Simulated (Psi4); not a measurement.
# CHClInNO (SMILES O=C=[N][InH][Cl]): DSD-PBEP86/def2-SVP (core potential, density fitting for correlation)

What is the vertical singlet–triplet gap of CHClInNO at DSD-PBEP86/def2-SVP (core potential, density fitting for correlation)? Input form: a Python script.

The results are computed with Psi4 1.11.

5 further runs of the same task are left out: 3 that didn't finish, 2 set aside as unsound or not needed. Runs told in other sessions of the task aren't counted.

### Step 1. The molecule

The species is CHClInNO (6 atoms), meant as a singlet with charge 0. As SMILES, `O=C=[N][InH][Cl]`. Geometry: relaxed at PBE0-D4/def2-TZVP. This is one conformer, not always the lowest.

Bond lengths: O1–C2 1.166 Å, C2–N3 1.205 Å, N3–In4 2.019 Å, In4–Cl5 2.315 Å, In4–H6 1.687 Å. Angles: O1–C2–N3 176.3°, C2–N3–In4 136.4°, N3–In4–Cl5 111.3°, N3–In4–H6 123.4°, Cl5–In4–H6 125.3°.

### Step 2. The energy at DSD-PBEP86/def2-SVP (core potential, density fitting for correlation)

Input file chclinno.xyz:

```xyz
6
CHClInNO
O      1.628000    -2.320400     0.058100
C      0.896600    -1.470900     0.379300
N      0.136700    -0.626900     0.782100
In    -0.744200     1.027900     0.031300
Cl    -0.127000     1.382000    -2.172000
H     -1.790100     2.008300     0.921200
```

Input file run.py:

```python
import psi4

psi4.set_memory('2200 MB')
psi4.set_num_threads(1)
psi4.set_output_file('psi4.out', False)

with open('chclinno.xyz') as f:
    atoms = ''.join(f.readlines()[2:])
geom = psi4.geometry('0 1\n' + atoms + 'symmetry c1')

psi4.set_options({
    'puream': True,
    'e_convergence': 1e-09,
    'd_convergence': 1e-08,
    'scf_type': 'pk',
    'dft_radial_points': 99,
    'dft_spherical_points': 590,
    'num_frozen_docc': 12,
})

E = psi4.energy("dsd-pbep86/def2-SVP")
print(f'total energy {E:.8f} hartree = {E * 27.211386:.5f} eV')
```

Command:

```console
$ python run.py
```

psi4.out:

```text
[...]
    !!!  WARNING: ECP capability is in beta. Please check occupations closely.  !!!
[...]
  Running in c1 symmetry.
[...]
  Nuclear repulsion =  275.012338807376409
[...]
  Multiplicity = 1
[...]
  Nalpha       = 30
  Nbeta        = 30
[...]
    Number of basis functions: 91
[...]
   @RKS iter   1:  -817.18623690976267   -1.54782e+00   6.51422e-03 ADIIS/DIIS
[...]
   @RKS iter  13:  -817.33186173073716   -1.81899e-12   3.45421e-09 DIIS
[...]
    Orbital Energies [Eh]
    ---------------------
    Doubly Occupied:
       1A   -103.630179     2A    -20.097618     3A    -15.142246
       4A    -11.015748     5A    -10.165870     6A     -7.737202
       7A     -7.733909     8A     -7.733528     9A     -5.198369
      10A     -3.511487    11A     -3.504683    12A     -3.502336
      13A     -1.322198    14A     -1.122387    15A     -1.027153
      16A     -1.000885    17A     -1.000794    18A     -1.000070
      19A     -0.997903    20A     -0.948583    21A     -0.657324
      22A     -0.620186    23A     -0.579552    24A     -0.576367
      25A     -0.500578    26A     -0.446565    27A     -0.419929
      28A     -0.410341    29A     -0.391659    30A     -0.389835
[...]
  @RKS Final Energy:  -817.33186173073716
   => Energetics <=
    Nuclear Repulsion Energy =            275.0123388073764090
    One-Electron Energy =               -1746.5056269187298312
    Two-Electron Energy =                 673.0915833162017634
    DFT Exchange-Correlation Energy =     -18.9301569355855257
    Empirical Dispersion Energy =           0.0000000000000000
    VV10 Nonlocal Energy =                  0.0000000000000000
    Total Energy =                       -817.3318617307371596
[...]
 Multipole Moments:
 ------------------------------------------------------------------------------------
     Multipole            Electronic (a.u.)      Nuclear  (a.u.)        Total (a.u.)
 ------------------------------------------------------------------------------------
 L = 1.  Multiply by 2.5417464519 to convert [e a0] to [Debye]
 Dipole X            :        -31.7208434           30.7718920           -0.9489514
 Dipole Y            :         33.7312136          -32.7410953            0.9901183
 Dipole Z            :         19.5569157          -18.9400144            0.6169013
 Magnitude           :                                                    1.5037986
[...]
```

The script printed:

```text
total energy -817.68772306 hartree = -22250.41626 eV
```

It took 8.4 s on 1 thread of Intel Xeon 6975P-C (Granite Rapids), shared host; peak memory 0.96 GiB.

### Step 3. The triplet

Input file job.py:

```python
import psi4

psi4.set_memory('2200 MB')
psi4.set_num_threads(1)
psi4.core.set_output_file('psi4.out', False)

geom = psi4.geometry("""
0 3
O      1.628000    -2.320400     0.058100
C      0.896600    -1.470900     0.379300
N      0.136700    -0.626900     0.782100
In    -0.744200     1.027900     0.031300
Cl    -0.127000     1.382000    -2.172000
H     -1.790100     2.008300     0.921200
symmetry c1
no_reorient
no_com
""")

psi4.set_options({
    'reference': 'uks',
    'puream': True,
    'e_convergence': 1e-09,
    'd_convergence': 1e-08,
    'scf_type': 'pk',
    'dft_radial_points': 99,
    'dft_spherical_points': 590,
    'num_frozen_docc': 12,
    'maxiter': 100,
})

E = psi4.energy('dsd-pbep86/def2-SVP')
print('E =', round(E, 9))
```

Command:

```console
$ python job.py
```

psi4.out:

```text
[...]
    !!!  WARNING: ECP capability is in beta. Please check occupations closely.  !!!
[...]
  Running in c1 symmetry.
[...]
  Nuclear repulsion =  275.012338807376466
[...]
  Multiplicity = 3
[...]
  Nalpha       = 31
  Nbeta        = 29
[...]
    Number of basis functions: 91
[...]
   @UKS iter   1:  -816.88852735122953   -1.25523e+00   6.87349e-03 ADIIS/DIIS
[...]
   @UKS iter  79:  -817.10706781189151   -1.06866e-11   7.16466e-09 DIIS
[...]
   @S^2 Observed:                2.017804593E+00
[...]
    Orbital Energies [Eh]
    ---------------------
    Alpha Occupied:
       1A   -103.764117     2A    -20.077389     3A    -15.118468
       4A    -10.990786     5A    -10.302529     6A     -7.887482
       7A     -7.867963     8A     -7.864037     9A     -5.155649
      10A     -3.464170    11A     -3.463564    12A     -3.457389
      13A     -1.304098    14A     -1.137377    15A     -1.101674
      16A     -0.963182    17A     -0.959877    18A     -0.957850
      19A     -0.953602    20A     -0.950912    21A     -0.645060
      22A     -0.616015    23A     -0.597364    24A     -0.561720
      25A     -0.560296    26A     -0.558975    27A     -0.530293
      28A     -0.457375    29A     -0.383899    30A     -0.371777
      31A     -0.169464
[...]
  @UKS Final Energy:  -817.10706781189151
   => Energetics <=
    Nuclear Repulsion Energy =            275.0123388073764659
    One-Electron Energy =               -1745.6178023677643978
    Two-Electron Energy =                 672.4207721342712603
    DFT Exchange-Correlation Energy =     -18.9223763857747365
    Empirical Dispersion Energy =           0.0000000000000000
    VV10 Nonlocal Energy =                  0.0000000000000000
    Total Energy =                       -817.1070678118915112
  UHF NO Occupations:
  HONO-2 :   29  A 1.9942191
  HONO-1 :   30  A 1.0000000
[...]
 Multipole Moments:
 ------------------------------------------------------------------------------------
     Multipole            Electronic (a.u.)      Nuclear  (a.u.)        Total (a.u.)
 ------------------------------------------------------------------------------------
 L = 1.  Multiply by 2.5417464519 to convert [e a0] to [Debye]
 Dipole X            :         -0.0933109           -0.4096926           -0.5030035
 Dipole Y            :        -27.6324709           28.9341636            1.3016927
 Dipole Z            :         50.1348288          -51.2686477           -1.1338189
 Magnitude           :                                                    1.7980439
[...]
```

On the terminal:

```text
E = -817.458694272
```

Wall time 47 s (1 thread of Intel Xeon 6975P-C (Granite Rapids), shared host); peak memory 0.96 GiB.

### Step 4. Summary of results

Level: DSD-PBEP86/def2-SVP (core potential, density fitting for correlation), 12 core orbitals frozen.

| quantity | value |
| --- | --- |
| singlet: total energy | -817.68772 Eh |
| singlet: HOMO energy (SCF part's orbitals) | -10.61 eV |
| singlet: LUMO energy (SCF part's orbitals) | -0.40 eV |
| singlet: HOMO–LUMO gap (SCF part's orbitals) | 10.21 eV |
| triplet: total energy | -817.45869 Eh |
| triplet: HOMO energy (SCF part's orbitals) (highest over α and β) | -4.61 eV |
| triplet: ⟨S²⟩ | 2.018 |
| vertical energy of the triplet above the singlet | 6.232 eV |

What this shows: At this shape the triplet lies 6.23 eV (601 kJ/mol) above the singlet. With no_com the log's rotational constants are taken about the origin, not the centre of mass, so they aren't the molecule's.
